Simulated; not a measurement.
# Zr3SnSe: one candidate of a structure search, part 2 of 4

Aim: relax a trial structure of Zr3SnSe and see where it ends.

DFT PBE, scalar-relativistic, plane waves, PAW. The steps go on from the part before.

### 5 Final relaxation

The end of the coarse run is made exact in the group found at a tolerance of 0.06 Å and reduced to its primitive cell.

File input.yaml:

```yaml
crystal:
  lattice:
    - [4.9821672199, 0.0, 0.0]
    - [0.0, 4.9821672199, 0.0]
    - [0.0, 0.0, 4.9821672199]
  atoms:
    - { symbol: Zr, position: [0.0, 0.5, 0.5] }
    - { symbol: Zr, position: [0.5, 0.0, 0.5] }
    - { symbol: Zr, position: [0.5, 0.5, 0.0] }
    - { symbol: Sn, position: [0.0, 0.0, 0.0] }
    - { symbol: Se, position: [0.5, 0.5, 0.5] }
basis:
  ecutwfc: 420
kpoints:
  mp_grid: { grid: [8, 8, 8] }
hamiltonian:
  xc: pbe
scf:
  occupations: { method: gaussian, width: 0.1 }
output:
  forces: true
  stress: true
  eigenvalues: true
  write_density: true
  write_potential: true
  elf: true
  volumetric_format: npy
relax:
  adjacent_minimum: "off"
  f_tol: 0.01
  max_steps: 80
  cell: { stress_tol: 0.05 }
```

On the command line:

```bash
$ dft run input.yaml --threads 1 --pin off --max-ram 2560MiB --backend cpu --events-out ev --progress --plain --runs-dir out
```

The log of the run, cut to the lines that bear on the results:

```text
Warning: RAYON_NUM_THREADS=1 ignored (pool sized by the plan → 1); use --threads N
[...]
Pseudopotentials: kind: paw
Pseudopotential: Zr, paw, valence charge 12, recommended cutoff 420 eV (normal), Zr.paw
Pseudopotential: Sn, paw, valence charge 14, recommended cutoff 420 eV (normal), Sn.paw
Pseudopotential: Se, paw, valence charge 16, recommended cutoff 420 eV (normal), Se.paw
Functional definition: PBE
[...]
Crystal: 5 atoms, lattice volume = 123.667 Å³
[...]
  cell:  # Å, volume = 123.6673 Å³
    - [4.9821672199, 0.0, 0.0]
    - [0.0, 4.9821672199, 0.0]
    - [0.0, 0.0, 4.9821672199]
  atoms:
    - { symbol: Zr, position: [0.0, 0.49999999999999994, 0.49999999999999994] }
    - { symbol: Zr, position: [0.49999999999999994, 0.0, 0.49999999999999994] }
    - { symbol: Zr, position: [0.49999999999999994, 0.49999999999999994, 0.0] }
    - { symbol: Sn, position: [0.0, 0.0, 0.0] }
    - { symbol: Se, position: [0.49999999999999994, 0.49999999999999994, 0.49999999999999994] }
```

Run time: 36 s. Hardware: 1 thread of Intel Xeon at 2.70GHz, shared host; peak memory 0.53 GiB.

Step by step:

| step | E - E(step 1) (eV/cell) | largest force component (eV/Å) | pressure (GPa) | volume (Å³) |
| --- | --- | --- | --- | --- |
| 1 | 0.0000 | 0.0000 | 0.02 | 123.67 |
| 2 | 0.0000 | 0.0000 | 0.02 | 123.67 |

Step 1 is the start. Step 2 repeats the geometry before it on a plane-wave basis chosen anew for that cell, so its energy need not be comparable with the rows above.

|  | before | after | change |
| --- | --- | --- | --- |
| a (Å) | 4.982 | 4.982 | 0.0 % |
| b (Å) | 4.982 | 4.982 | 0.0 % |
| c (Å) | 4.982 | 4.982 | 0.0 % |
| volume (Å³/atom) | 24.73 | 24.73 | 0.0 % |
| shortest distance (Å) | 2.491 | 2.491 | 0.0 % |
| space group (0.01 Å) | Pm-3m | Pm-3m | same |

Forces and stress were held to the start's 48 operations: a distortion of lower symmetry was not tested.

Density in a lattice plane of the grid's cell (edges 4.98 and 4.98 Å, at 0.500 of the third edge), which holds Zr and Se.

Ten even steps from '0' (0.07 e/Å³) to '9' (34.44 e/Å³):
```
000000000011111000000000
000000000000100000000000
000000000000000000000000
000000000000000000000000
000000000000000000000000
000000000000000000000000
000000000000000000000000
100000000001110000000000
111000000014641000000011
011000000027972000000011
111000000014641000000011
100000000001110000000000
000000000000000000000000
000000000000000000000000
000000000000000000000000
000000000000000000000000
000000000000000000000000
000000000000100000000000
000000000011111000000000
000000000011011000000000
```
Columns run along the first of these edges and rows up along the second, over one cell in 24 and 20 even steps from the bottom left corner. Atoms in the plane (fractional): Zr at (0.00, 0.50), Zr at (0.50, 0.00), Se at (0.50, 0.50).

ELF in the same plane.

Ten even steps from '0' (0.08) to '9' (0.80):
```
333210027996469972001233
223321015899999851012332
122222112467776421122222
001122211112221111222110
000112333322222333321100
443111356677777665311134
987521368899999886312578
999841268987778986214899
369951269863236896215996
038962269851015896226983
369951269863236896215996
999841268987778986214899
987521368899999886312578
443111356677777665311134
000112333322222333321100
001122211112221111222110
122222112467776421122222
223321015899999851012332
333210027996469972001233
333210037972027973001233
```
Columns run along the first of these edges and rows up along the second, over one cell in 24 and 20 even steps from the bottom left corner. Atoms in the plane (fractional): Zr at (0.00, 0.50), Zr at (0.50, 0.00), Se at (0.50, 0.50).

Both are smooth fields of the valence electrons: close to the nuclei they are not physical.

Outside the cores ELF peaks at 0.76 in the shell around Se, 0.9 Å from Se; 0.47 beside Sn, off the lines to its neighbours, 1.5 Å from Sn.

### 6 The kicked end on a coarse mesh

The end of the kicked run is made exact in the group found at a tolerance of 0.05 Å and reduced to its primitive cell.

File input.yaml:

```yaml
crystal:
  lattice:
    - [5.047411896, 0.0, 0.0]
    - [0.1439074442, 5.1466986898, 0.0]
    - [0.3175617517, 0.922505943, 9.2722702068]
  atoms:
    - { symbol: Zr, position: [0.5193058183, 0.4256367581, 0.9942006666] }
    - { symbol: Zr, position: [0.2468721437, 0.5237875429, 0.4993446525] }
    - { symbol: Zr, position: [0.4606279087, 0.002744215, 0.7198731085] }
    - { symbol: Zr, position: [0.5130154087, 0.0462946948, 0.3276065109] }
    - { symbol: Zr, position: [0.0639231096, 0.4994361745, 0.822410889] }
    - { symbol: Zr, position: [0.0318188066, 0.4329393031, 0.1772734607] }
    - { symbol: Sn, position: [0.0567660855, 0.9720390344, 0.9934519781] }
    - { symbol: Sn, position: [0.9907712486, 0.032054091, 0.5073177752] }
    - { symbol: Se, position: [0.589343176, 0.4989384846, 0.7008957161] }
    - { symbol: Se, position: [0.5275562946, 0.5661297015, 0.2576252424] }
basis:
  ecutwfc: 420
kpoints:
  mp_grid: { grid: [4, 4, 2] }
hamiltonian:
  xc: pbe
scf:
  occupations: { method: gaussian, width: 0.1 }
  lower_state_search: "off"
output:
  forces: true
  stress: true
  eigenvalues: true
```

On the command line:

```bash
$ dft run input.yaml --threads 1 --pin off --max-ram 2560MiB --backend cpu --events-out ev --progress --plain --runs-dir out
```

The log of the run, cut to the lines that bear on the results:

```text
[...]
SCF converged after 8 iterations
Free energy (F): -48093.667503 eV
[...]
E sigma→0 (E₀):  -48093.644712 eV
Entropy (-TS):   -0.045583 eV (-4.558 meV/atom)
Fermi energy:    12.495806 eV
[...]
--- Forces (eV/Å), atoms counted from 1 ---
  atom   1  Zr     0.41882986    -0.00001889    -0.30511487
  atom   2  Zr    -0.29950582     0.05338911    -0.04634476
  atom   3  Zr     0.00487658    -0.11516311    -0.07443379
[...]
  atom   5  Zr    -0.19308076    -0.08106312    -0.26053813
  atom   6  Zr    -0.12812411     0.04711489     0.43583164
  atom   7  Sn     0.01419581    -0.08439075     0.00184695
  atom   8  Sn    -0.00400969    -0.04441290     0.12504582
[...]
--- Stress (GPa, compression-positive) ---
       -1.200646       0.289163      -0.034827
        0.289163       1.155332       0.203851
       -0.034827       0.203851       0.177847
  P = ⅓ Tr σ = 0.0442 GPa (0.442 kbar)
--- Band table (eV; the first three rows and the last of 20) ---
[...]
```

Wall time 39 s (1 thread of Intel Xeon at 2.70GHz, shared host); peak memory 0.64 GiB.

From the probe: pressure 0.0 GPa, largest force 0.52 eV/Å, gap on this mesh none (metal). A guess like this is first relaxed loosely on the coarse mesh.

(Continued in part 3 of 4.)
